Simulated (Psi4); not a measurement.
**CdHOF (SMILES [OH][Cd][F]): TPSSh/def2-SVP (core potential)**

Aim: the vertical ionisation energy of CdHOF at TPSSh/def2-SVP (core potential), from 2 runs. Input form: a Python script.

Program for the calculation: Psi4 1.11.

1 further run of the same task is left out (it didn't finish).

## Step 1: The structure to begin with

CdHOF: 4 atoms, total charge 0, spin state singlet. As SMILES, `[OH][Cd][F]`. The shape is that of a PBE0-D4/def2-TZVP optimisation.

Bond lengths: O1–Cd2 1.952 Å, Cd2–F3 1.928 Å, O1–H4 0.960 Å. Angles: O1–Cd2–F3 176.2°, Cd2–O1–H4 112.1°.

## Step 2: A single-point energy at TPSSh/def2-SVP (core potential)

Input file cdfho.xyz:

```xyz
4
CdFHO
O     -0.855700     0.706600    -0.796900
Cd     0.572200    -0.196100     0.181200
F      2.065500    -1.026500     1.074500
H     -1.726600     0.455700    -0.479200
```

Input file run.py:

```python
import psi4

psi4.set_memory(1600000000)
psi4.set_num_threads(1)
psi4.core.set_output_file('run.log', False)

with open('cdfho.xyz') as f:
    atoms = ''.join(f.readlines()[2:])
molecule = psi4.geometry('0 1\n' + atoms + 'symmetry c1\nno_reorient\nno_com')

psi4.set_options({
    'basis': 'def2-SVP',
    'reference': 'rks',
    'puream': True,
    'e_convergence': 1e-09,
    'd_convergence': 1e-08,
    'scf_type': 'pk',
    'dft_radial_points': 99,
    'dft_spherical_points': 590,
})

e, wfn = psi4.energy("tpssh", molecule=molecule, return_wfn=True)
print('E =', round(e, 9))
```

On the command line:

```
$ python run.py
```

run.log (excerpt; [...] marks lines left out):

```text
[...]
    !!!  WARNING: ECP capability is in beta. Please check occupations closely.  !!!
[...]
  Running in c1 symmetry.
[...]
  Nuclear repulsion =  112.371744168452153
[...]
  Multiplicity = 1
[...]
  Nalpha       = 19
  Nbeta        = 19
[...]
    Number of basis functions: 64
[...]
   @RKS iter   1:  -342.83484253681434   -7.95520e-01   1.45265e-02 ADIIS/DIIS
[...]
   @RKS iter  12:  -343.18921955312760   -1.76215e-12   3.62013e-09 DIIS
[...]
    Orbital Energies [Eh]
    ---------------------
    Doubly Occupied:
       1A    -24.527843     2A    -19.047153     3A     -4.132045
       4A     -2.651639     5A     -2.650397     6A     -2.647047
       7A     -1.029837     8A     -0.916163     9A     -0.542269
      10A     -0.524054    11A     -0.522435    12A     -0.518834
      13A     -0.518819    14A     -0.409918    15A     -0.341022
      16A     -0.311188    17A     -0.310401    18A     -0.294550
      19A     -0.263302
[...]
  @RKS Final Energy:  -343.18921955312760
   => Energetics <=
    Nuclear Repulsion Energy =            112.3717441684521532
    One-Electron Energy =                -765.2853232593593020
    Two-Electron Energy =                 341.2502505610477783
    DFT Exchange-Correlation Energy =     -31.5258910232681835
    Empirical Dispersion Energy =           0.0000000000000000
    VV10 Nonlocal Energy =                  0.0000000000000000
    Total Energy =                       -343.1892195531276002
[...]
 Multipole Moments:
 ------------------------------------------------------------------------------------
     Multipole            Electronic (a.u.)      Nuclear  (a.u.)        Total (a.u.)
 ------------------------------------------------------------------------------------
 L = 1.  Multiply by 2.5417464519 to convert [e a0] to [Debye]
 Dipole X            :        -41.3431487           40.5559793           -0.7871694
 Dipole Y            :         13.3128160          -13.3263486           -0.0135327
 Dipole Z            :        -12.1261554           12.1700252            0.0438699
 Magnitude           :                                                    0.7885071
[...]
```

Standard output:

```text
E = -343.189219553
```

Wall time 10 s (1 thread of Intel Xeon 6975P-C (Granite Rapids), shared host); peak memory 1.1 GiB.

## Step 3: The doublet cation: energy and forces at UTPSSh/def2-SVP (core potential)

cdfho.xyz is that of step 2.

Input file run.py:

```python
import psi4

psi4.set_memory(1600000000)
psi4.set_num_threads(1)
psi4.set_output_file('cdfho.out', False)

with open('cdfho.xyz') as f:
    atoms = ''.join(f.readlines()[2:])
molecule = psi4.geometry('1 2\n' + atoms + 'symmetry c1')

psi4.set_options({
    'reference': 'uks',
    'puream': True,
    'e_convergence': 1e-09,
    'd_convergence': 1e-08,
    'scf_type': 'pk',
    'dft_radial_points': 99,
    'dft_spherical_points': 590,
    'maxiter': 200,
})

result, w = psi4.gradient("tpssh/def2-SVP", molecule=molecule, return_wfn=True)
psi4.oeprop(w, "WIBERG_LOWDIN_INDICES", "MULLIKEN_CHARGES", "QUADRUPOLE")
print('gradient / Eh bohr^-1')
print(result.np.round(6))
print(f'energy = {w.energy():.10f} Eh')
```

On the command line:

```
$ python run.py
```

cdfho.out (excerpt; [...] marks lines left out):

```text
[...]
    !!!  WARNING: ECP capability is in beta. Please check occupations closely.  !!!
[...]
  Running in c1 symmetry.
[...]
  Nuclear repulsion =  112.371744168452153
[...]
  Multiplicity = 2
[...]
  Nalpha       = 19
  Nbeta        = 18
[...]
    Number of basis functions: 64
[...]
   @UKS iter   1:  -342.42907800704666   -4.27939e-01   1.32795e-02 ADIIS/DIIS
[...]
   @UKS iter  17:  -342.80342890811312   -8.07177e-12   9.06837e-09 DIIS
[...]
   @S^2 Observed:                7.564572912E-01
[...]
  @UKS Final Energy:  -342.80342890811312
   => Energetics <=
    Nuclear Repulsion Energy =            112.3717441684521532
    One-Electron Energy =                -754.3194459374501548
    Two-Electron Energy =                 330.3515374270075426
    DFT Exchange-Correlation Energy =     -31.2072645661226140
    Empirical Dispersion Energy =           0.0000000000000000
    VV10 Nonlocal Energy =                  0.0000000000000000
    Total Energy =                       -342.8034289081131192
[...]
  -Total Gradient:
     Atom            X                  Y                   Z
    ------   -----------------  -----------------  -----------------
       1       -0.000892383570    -0.016474028480     0.018824641351
       2       -0.030854797733     0.014482280231    -0.015405008644
       3        0.001699061084    -0.000411693082     0.000408448448
       4        0.030046477149     0.002406486458    -0.003831490168
[...]
 Multipole Moments:
 ------------------------------------------------------------------------------------
     Multipole            Electronic (a.u.)      Nuclear  (a.u.)        Total (a.u.)
 ------------------------------------------------------------------------------------
 L = 1.  Multiply by 2.5417464519 to convert [e a0] to [Debye]
 Dipole X            :          0.2725939           -2.0732762           -1.8006823
 Dipole Y            :         -0.6213327            1.0816228            0.4602901
 Dipole Z            :          0.6985676           -1.1585538           -0.4599862
 Magnitude           :                                                    1.9146569
 L = 2.  Multiply by 1.3450342976 to convert [e a0^2] to [Debye ang]
 Quadrupole XX       :       -163.8734321          148.8946615          -14.9787706
 Quadrupole XY       :         82.2890696          -82.0772207            0.2118489
[...]
```

The script printed:

```text
gradient / Eh bohr^-1
[[-0.000892 -0.016474  0.018825]
 [-0.030855  0.014482 -0.015405]
 [ 0.001699 -0.000412  0.000408]
 [ 0.030046  0.002406 -0.003831]]
energy = -342.8034289081 Eh
```

Run time: 22 s. Hardware: 1 thread of Intel Xeon 6975P-C (Granite Rapids), shared host; peak memory 1.1 GiB.

## Step 4: Results

At TPSSh/def2-SVP (core potential):

| quantity | value |
| --- | --- |
| singlet CdHOF: total energy | -343.18922 Eh |
| singlet CdHOF: dipole moment | 2.00 D |
| singlet CdHOF: HOMO energy | -7.16 eV |
| singlet CdHOF: LUMO energy | -2.00 eV |
| singlet CdHOF: HOMO–LUMO gap | 5.17 eV |
| doublet cation: total energy | -342.80343 Eh |
| doublet cation: HOMO energy (highest over α and β) | -14.79 eV |
| doublet cation: LUMO energy (lowest over α and β) | -13.76 eV |
| doublet cation: ⟨S²⟩ | 0.756 |
| doublet cation: largest force on an atom | 1.923 eV/Å |
| vertical ionisation energy (to the doublet cation) | 10.498 eV |

What this shows: Removing an electron at fixed nuclei costs 10.50 eV (1013 kJ/mol). The negative HOMO energy of the first species, 7.16 eV, lies 3.33 eV below that difference. Mulliken charges (doublet cation) run from -0.24 on F3 to +1.09 on Cd2.
